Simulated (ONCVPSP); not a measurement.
# Pseudopotential generation for F: ONCV, PBE

Aim: build the potential from the settings below, then test how well it stands in for the atom: other configurations, scattering, ghost states and the plane-wave cutoff that it needs.

The numbers are computed with ONCVPSP 4.0.1.1 (patched build) (PBE, scalar-relativistic, spin-unpolarised reference atom).

## Step 1: The design

The settings as typed:

- element: fluorine (F, Z = 9)
- type: optimised norm-conserving Vanderbilt (ONCV)
- frozen core: [He]
- valence charge: 7
- reference configuration: 2s2 2p5
- partial waves: 2s: rc 0.60 bohr, ncon 4, nbas 8, qcut 12.7 1/bohr, 2 projectors, debl 0.4 Ha; 2p: rc 1.15 bohr, ncon 4, nbas 8, qcut 13.2 1/bohr, 2 projectors, debl 0.3 Ha; d scattering state at 0.07 Ha: rc 0.95 bohr, ncon 4, nbas 9, qcut 9.2 1/bohr, 2 projectors, debl 0.5 Ha
- local potential: polynomial inside 0.50 bohr (lpopt 5, dvloc0 0 Ha)
- core correction: Teter function, fcfact 3, rcfact 1.3

The outer shells as boxes (Hund's rule for the drawing; the calculation is spin-unpolarised):

```
[He] core
2s [↑↓]
2p [↑↓][↑↓][↑ ]
```

An earlier all-electron run gives the scale for the radii.

All-electron outer shells of the reference configuration (PBE, scalar-relativistic, ld1.x):

| shell | level (eV) | outermost node (bohr) | outermost maximum (bohr) |
| --- | --- | --- | --- |
| 1s | -663.37 | – | 0.11 |
| 2s | -29.90 | 0.24 | 0.76 |
| 2p | -11.11 | – | 0.71 |

## Step 2: Generating the potential

Contents of F.dat:

```
# ATOM AND REFERENCE CONFIGURATION
# atsym  z   nc   nv     iexc    psfile
  F 9.00    1    2        4      upf
#
#   n    l    f
    1    0    2.00
    2    0    2.00
    2    1    5.00
#
# PSEUDOPOTENTIAL AND OPTIMIZATION
# lmax
    2
#
#   l,   rc,      ep,       ncon, nbas, qcut
    0    0.60    0.00    4    8   12.70
    1    1.15    0.00    4    8   13.20
    2    0.95    0.07    4    9    9.20
#
# LOCAL POTENTIAL
# lloc, lpopt,  rc(5),   dvloc0
    4    5    0.50    0.00
#
# VANDERBILT-KLEINMAN-BYLANDER PROJECTORs
# l, nproj, debl
    0    2    0.40
    1    2    0.30
    2    2    0.50
#
# MODEL CORE CHARGE
# icmod, fcfact, rcfact
    3    3.00    1.30
#
# LOG DERIVATIVE ANALYSIS
# epsh1, epsh2, depsh
   -3.00    5.00    0.02
#
# OUTPUT GRID
# rlmax, drl
    6.00    0.01
#
# TEST CONFIGURATIONS
# ncnf
    4
# nvcnf
#   n    l    f
    2
    2    0    2.00
    2    1    4.00
#
    2
    2    0    2.00
    2    1    3.00
#
    2
    2    0    2.00
    2    1    2.00
#
    2
    2    0    1.00
    2    1    5.00
#
```

On the command line:

```console
$ oncvpsp.x < F.dat > F.out
```

The output, F.out (without the consistency checks and plot data):

```text
ONCVPSP  (Optimized Norm-Conservinng Vanderbilt PSeudopotential)
scalar-relativistic version 4.0.1.1, modified

#   n    l    f        energy (Ha)
    1    0    2.00    -2.4378532E+01
    2    0    2.00    -1.0987895E+00
    2    1    5.00    -4.0834358E-01

Reference configufation results
  iterations    20
  all-electron total energy (Ha)   -9.97443626D+01

Begin loop to  construct optimized pseudo wave functions
and semi-local pseudopoentials for all angular momenta

WARNING wellstate: negative energy specified for n= 3 l=  0
WARNING scattering state with energy  0.25000000
WARNING will be used for the first projector

   Wellstate for l =  0  n =  3
     eigenvalue =   0.2500
     asymptotic potential =   0.7500
     half-point radius =  4.7180

Calculating optimized projector #   1

 for l=   0

    Fraction of norm inside rc  0.175054
    Optimizing pswf for qcut=  12.71 a_B^-1,  ecut=  80.77 Ha
    Residual kinetic energy error=  9.10D-05 Ha

    Energy error per electron        Cutoff
         Ha          eV             Ha
         0.01000     0.27211       40.68
         0.00100     0.02721       56.94
         0.00010     0.00272       76.67
         0.00001     0.00027      464.52

Calculating optimized projector #   2

 for l=   0

    Fraction of norm inside rc  0.019821
    Optimizing pswf for qcut=  12.71 a_B^-1,  ecut=  80.77 Ha
    Residual kinetic energy error=  9.57D-05 Ha

    Energy error per electron        Cutoff
         Ha          eV             Ha
         0.01000     0.27211       21.64
         0.00100     0.02721       41.96
         0.00010     0.00272       67.71
         0.00001     0.00027      355.95

WARNING wellstate: negative energy specified for n= 3 l=  1
WARNING scattering state with energy  0.25000000
WARNING will be used for the first projector

   Wellstate for l =  1  n =  3
     eigenvalue =   0.2500
     asymptotic potential =   0.7500
     half-point radius =  6.3376

Calculating optimized projector #   1

 for l=   1

    Fraction of norm inside rc  0.623110
    Optimizing pswf for qcut=  13.21 a_B^-1,  ecut=  87.30 Ha
    Residual kinetic energy error=  8.73D-08 Ha

    Energy error per electron        Cutoff
         Ha          eV             Ha
         0.01000     0.27211       41.67
         0.00100     0.02721       54.54
         0.00010     0.00272       65.13
         0.00001     0.00027       73.28

Calculating optimized projector #   2

 for l=   1

    Fraction of norm inside rc  0.057498
    Optimizing pswf for qcut=  13.21 a_B^-1,  ecut=  87.30 Ha
    Residual kinetic energy error=  1.77D-08 Ha

    Energy error per electron        Cutoff
         Ha          eV             Ha
         0.01000     0.27211       28.92
         0.00100     0.02721       44.41
         0.00010     0.00272       57.33
         0.00001     0.00027       67.88

   Wellstate for l =  2  n =  3
     eigenvalue =   0.0700
     asymptotic potential =   0.5700
     half-point radius = 30.2488

   Wellstate for l =  2  n =  4
     eigenvalue =   0.5700
     asymptotic potential =   1.0700
     half-point radius =  8.6619

Calculating optimized projector #   1

 for l=   2

    Fraction of norm inside rc  0.000004
    Optimizing pswf for qcut=   9.21 a_B^-1,  ecut=  42.44 Ha
    Residual kinetic energy error=  3.79D-09 Ha

    Energy error per electron        Cutoff
         Ha          eV             Ha
         0.01000     0.27211        0.04
         0.00100     0.02721        0.25
         0.00010     0.00272        0.64
         0.00001     0.00027        2.94

Calculating optimized projector #   2

 for l=   2

    Fraction of norm inside rc  0.001372
    Optimizing pswf for qcut=   9.21 a_B^-1,  ecut=  42.44 Ha
    Residual kinetic energy error=  1.50D-06 Ha

    Energy error per electron        Cutoff
         Ha          eV             Ha
         0.01000     0.27211        1.81
         0.00100     0.02721        7.05
         0.00010     0.00272       18.24
         0.00001     0.00027       32.25

Construct Vanderbilt / Kleinmman-Bylander projectors

B matrix Hermiticity error, ll=   0
   1   2    5.2270E-05

  Orthonormal projector coefficients  9.6499E+01  1.3299E+01

B matrix Hermiticity error, ll=   1
   1   2    2.4272E-05

  Orthonormal projector coefficients -3.2695E+00 -2.1451E+00

B matrix Hermiticity error, ll=   2
   1   2    5.2191E-09

  Orthonormal projector coefficients -1.5697E+02 -1.1107E+01

Model core correction analysis
  based on d2Exc/dn_idn_j

d2excae - all-electron derivatives

   -5.476619D-02   -4.676711D-02
   -4.676877D-02   -4.516663D-02

d2excps - pseudofunction derivatives with no core correction

   -5.311079D-02   -4.862329D-02
   -4.862411D-02   -4.699032D-02

rms 2nd derivative error    1.799573E-03

rmatch, rhocmatch    0.3237   19.8212

Teter function model core charge with specified parameters

d2excps - pseudofunction derivatives with core correction

   -5.325440D-02   -4.855870D-02
   -4.855967D-02   -4.681783D-02

rms 2nd derivative error    1.690349E-03

Pseudoatom total energy  -24.036111

Diagnostic tests using Vanderbilt-Kleinman-Bylander pseudopotentials
  1 or more projectors used as specified by nproj input data

   l    rcore       rmatch      e in        delta e   norm test  slope test

   0   0.6031116   0.6214234  -1.0987895  -0.0000118   1.0000655   1.0000311
   0   0.6031116   0.6214234   0.2500000   0.0000911   1.0003128   1.0003128

   1   1.1507464   1.1856856  -0.4083436  -0.0000077   1.0000505   1.0000654
   1   1.1507464   1.1856856   0.2500000  -0.0000039   1.0001105   1.0001105

   2   0.9502639   0.9791160   0.0700000   0.0000316   1.0000627   1.0000627
   2   0.9502639   0.9791160   0.5700000   0.0000399   1.0000703   1.0000703

 Testing for bound ghosts
   n   l    E NL Schr. Eq   E Basis Diag.   E Cutoff

   1   0       -1.098801       -0.833289    714.40

   2   1       -0.408351       -0.396218    227.99

 Testing for highly-localized positive-energy ghosts
       l    <radius>/rc     E Basis Diag.   E Cutoff

       2        0.629695      164.151673    486.47  WARNING - GHOST(+)

Test configuration 0

   n   l     f        eae           eps        diff
   1   0  2.0000  -24.37853201
   2   0  2.0000   -1.09878951   -1.09880132   -1.18D-05
   2   1  5.0000   -0.40834358   -0.40835127   -7.69D-06

    Total energies and differences
      AE_ref= -9.97443626D+01  AE_tst= -9.97443626D+01  dif=  0.00D+00
      PS_ref= -2.40361112D+01  PS_tst= -2.40361112D+01  dif=  3.91D-14
      PSP excitation error= -3.91D-14

Test configuration 1

   n   l     f        eae           eps        diff
   1   0  2.0000  -25.14104769
   2   0  2.0000   -1.74146106   -1.74167794   -2.17D-04
   2   1  4.0000   -1.04032161   -1.03948529    8.36D-04

    Total energies and differences
      AE_ref= -9.97443626D+01  AE_tst= -9.90317940D+01  dif=  7.13D-01
      PS_ref= -2.40361112D+01  PS_tst= -2.33237835D+01  dif=  7.12D-01
      PSP excitation error=  2.41D-04

Test configuration 2

   n   l     f        eae           eps        diff
   1   0  2.0000  -26.10145694
   2   0  2.0000   -2.49865894   -2.49808052    5.78D-04
   2   1  3.0000   -1.80083139   -1.79659075    4.24D-03

    Total energies and differences
      AE_ref= -9.97443626D+01  AE_tst= -9.76211871D+01  dif=  2.12D+00
      PS_ref= -2.40361112D+01  PS_tst= -2.19153370D+01  dif=  2.12D+00
      PSP excitation error=  2.40D-03

Test configuration 3

   n   l     f        eae           eps        diff
   1   0  2.0000  -27.24451375
   2   0  2.0000   -3.35182559   -3.34777620    4.05D-03
   2   1  2.0000   -2.67390524   -2.66081980    1.31D-02

    Total energies and differences
      AE_ref= -9.97443626D+01  AE_tst= -9.53928083D+01  dif=  4.35D+00
      PS_ref= -2.40361112D+01  PS_tst= -1.96949194D+01  dif=  4.34D+00
      PSP excitation error=  1.04D-02

Test configuration 4

   n   l     f        eae           eps        diff
   1   0  2.0000  -25.14260214
   2   0  1.0000   -1.74771231   -1.74808908   -3.77D-04
   2   1  5.0000   -1.04486635   -1.04547261   -6.06D-04

    Total energies and differences
      AE_ref= -9.97443626D+01  AE_tst= -9.83297974D+01  dif=  1.41D+00
      PS_ref= -2.40361112D+01  PS_tst= -2.26213770D+01  dif=  1.41D+00
      PSP excitation error= -1.69D-04
```

Wall time 6.4 s (1 thread of Neoverse-N1, shared host).

The projector energies used in the s channel were -1.099, 0.250 Ha; the program set a typed value aside. The projector energies used in the p channel were -0.408, 0.250 Ha; the program set a typed value aside.

Partial waves on a coarse radial grid (AE all-electron, PS pseudo):

| r (bohr) | 2s AE | 2s PS | 2p AE | 2p PS |
| --- | --- | --- | --- | --- |
| 0.057 | -0.4048 | 0.0496 | 0.0543 | 0.0247 |
| 0.115 | -0.4311 | 0.1098 | 0.1725 | 0.0966 |
| 0.172 | -0.2790 | 0.1840 | 0.3077 | 0.2041 |
| 0.230 | -0.0549 | 0.2774 | 0.4418 | 0.3370 |
| 0.288 | 0.1802 | 0.3881 | 0.5612 | 0.4780 |
| 0.345 | 0.3932 | 0.5079 | 0.6602 | 0.6100 |
| 0.402 | 0.5760 | 0.6285 | 0.7405 | 0.7244 |
| 0.460 | 0.7270 | 0.7437 | 0.8039 | 0.8159 |
| 0.518 | 0.8428 | 0.8452 | 0.8500 | 0.8796 |
| 0.575 | 0.9250 | 0.9250 | 0.8805 | 0.9170 |
| 0.632 | 0.9801 | 0.9801 | 0.8984 | 0.9336 |
| 0.690 | 1.0124 | 1.0123 | 0.9057 | 0.9344 |
| 0.747 | 1.0250 | 1.0249 | 0.9041 | 0.9246 |
| 0.805 | 1.0222 | 1.0222 | 0.8954 | 0.9080 |
| 0.862 | 1.0075 | 1.0075 | 0.8813 | 0.8880 |
| 0.920 | 0.9831 | 0.9831 | 0.8627 | 0.8655 |
| 0.977 | 0.9523 | 0.9522 | 0.8411 | 0.8420 |
| 1.035 | 0.9159 | 0.9158 | 0.8168 | 0.8169 |
| 1.092 | 0.8768 | 0.8767 | 0.7912 | 0.7911 |
| 1.150 | 0.8349 | 0.8348 | 0.7640 | 0.7640 |
| 1.208 | 0.7918 | 0.7918 | 0.7362 | 0.7361 |
| 1.265 | 0.7493 | 0.7492 | 0.7085 | 0.7085 |
| 1.322 | 0.7070 | 0.7070 | 0.6809 | 0.6809 |
| 1.380 | 0.6649 | 0.6648 | 0.6530 | 0.6530 |
| 1.438 | 0.6238 | 0.6238 | 0.6256 | 0.6256 |
| 1.495 | 0.5849 | 0.5849 | 0.5991 | 0.5991 |

Densities times 4π (e/bohr³); a dash where the program caps the true core:

| r (bohr) | pseudo valence | true core | model core |
| --- | --- | --- | --- |
| 0.057 | 2.448 | – | 56.09 |
| 0.172 | 9.323 | – | 34.76 |
| 0.288 | 17.4 | 36.18 | 12.54 |
| 0.402 | 21.12 | 5.45 | 2.376 |
| 0.518 | 19.74 | 0.8206 | 0.1454 |
| 0.632 | 15.72 | 0.1313 | 1.336e-05 |
| 0.747 | 11.43 | 0.02118 | 0.0007504 |
| 0.862 | 8.039 | 0.00346 | 1.269e-05 |
| 0.977 | 5.615 | 0.0005765 | 2.796e-05 |
| 1.092 | 3.914 | 9.732e-05 | 3.166e-06 |
| 1.208 | 2.716 | 1.631e-05 | 1.848e-06 |
| 1.322 | 1.899 | 2.884e-06 | 0 |
| 1.438 | 1.323 | 4.751e-07 | 0 |

## Step 3: Transferability, from the output's test configurations

The tests as a table, with energies relative to 2s2 2p5.

```tsv
valence configuration	charge	ΔE all-electron (eV)	error AE − PS (meV)
2s2 2p4	+1	19.390	+6.6
2s2 2p3	+2	57.775	+65
2s2 2p2	+3	118.413	+283
2s1 2p5	+1	38.492	-4.6
```

## Step 4: Logarithmic derivatives

Taken from the files of the generation run. The phase is arctan(r·R′/R) of the radial function R, unwrapped, with energies in Ha. A pole is an energy at which the radial function vanishes at the test radius. The pseudo phase is shifted by a multiple of π to meet the all-electron one at the reference energy. Levels narrower than the energy grid can be missing from the poles. The last column is the largest difference on the grid between −0.5 and +0.5 Ha.

| channel | radius (bohr) | reference (Ha) | poles AE | poles PS | window around the reference with phases within 0.05 rad (Ha) | largest difference near zero (rad) |
| --- | --- | --- | --- | --- | --- | --- |
| s | 0.61 | -1.10 | none | none | the whole range | 0.000 |
| p | 1.16 | -0.41 | 1.16 | 1.16 | the whole range | 0.000 |
| d | 0.96 | 0.07 | none | none | the whole range | 0.000 |

Phases (rad) along the scan:

| E (Ha) | s AE | s PS | p AE | p PS |
| --- | --- | --- | --- | --- |
| -2.98 | 0.001 | 0.001 | 0.912 | 0.912 |
| -2.54 | -0.093 | -0.093 | 0.783 | 0.783 |
| -2.10 | -0.189 | -0.189 | 0.577 | 0.577 |
| -1.66 | -0.283 | -0.283 | 0.238 | 0.238 |
| -1.22 | -0.376 | -0.375 | -0.260 | -0.260 |
| -0.78 | -0.464 | -0.464 | -0.754 | -0.754 |
| -0.34 | -0.548 | -0.548 | -1.090 | -1.090 |
| 0.10 | -0.626 | -0.626 | -1.298 | -1.298 |
| 0.54 | -0.699 | -0.699 | -1.436 | -1.436 |
| 0.98 | -0.766 | -0.766 | -1.536 | -1.536 |
| 1.42 | -0.827 | -0.827 | -1.618 | -1.618 |
| 1.86 | -0.884 | -0.884 | -1.691 | -1.691 |
| 2.30 | -0.935 | -0.935 | -1.762 | -1.762 |
| 2.74 | -0.982 | -0.982 | -1.840 | -1.840 |
| 3.18 | -1.024 | -1.024 | -1.931 | -1.931 |
| 3.62 | -1.063 | -1.063 | -2.049 | -2.049 |
| 4.06 | -1.099 | -1.099 | -2.214 | -2.215 |
| 4.50 | -1.132 | -1.132 | -2.464 | -2.466 |
| 4.94 | -1.162 | -1.163 | -2.841 | -2.843 |

## Step 5: Plane-wave cutoff and ghosts

Read off the output, the cutoffs (Ha) at which the residual kinetic energy of the hardest occupied pseudo-wave falls to 1 and 0.1 mHa per electron: 57 Ha and 77 Ha.

The program's own ghost test: no bound ghost flagged; GHOST(+) flagged for d at 4466.8 eV.

Cutoff (Ha) at which the first wave of each channel reaches a given error (Ha per electron):

| error | s | p | d |
| --- | --- | --- | --- |
| 1.0e-02 | 40.7 | 41.7 | 0.0 |
| 3.2e-03 | 49.4 | 48.4 | 0.1 |
| 1.0e-03 | 56.9 | 54.5 | 0.3 |
| 3.2e-04 | 64.7 | 60.1 | 0.4 |
| 1.0e-04 | 76.7 | 65.1 | 0.6 |
| 3.2e-05 | 385.5 | 69.6 | 1.2 |
| 1.0e-05 | 464.5 | 73.3 | 2.9 |

## Step 6: What came out

| quantity | value |
| --- | --- |
| cutoffs for 1 and 0.1 mHa per electron, occupied waves | 57 Ha and 77 Ha |
| bound ghosts | none found |
| GHOST(+) flags | d at 4467 eV |
| largest test error (AE − PS) | +283 meV, for 2s2 2p2 |
| largest phase difference near zero energy, channels read | 0.000 rad |
| rms error of d²Exc/dn², without and with the model core | 1.80 and 1.69 mHa |
| projector energies reset by the program | s: -1.099, 0.250 Ha; p: -0.408, 0.250 Ha |

By total energies transferability is fair for so large an energy: the largest error is 283 meV on 118.4 eV, for 2s2 2p2. That test lies far up in energy; among those under 40 eV, nearer to bonding, the largest error is 6.6 meV. It counts as hard, with 57 Ha needed at the looser tolerance. The program's ghost test flags no bound state. Near zero energy the phases of the channels with partial waves agree within 0.001 rad. The program also flags highly localised states, GHOST(+) (d). These are tests on the free atom; a crystal test is still owed.
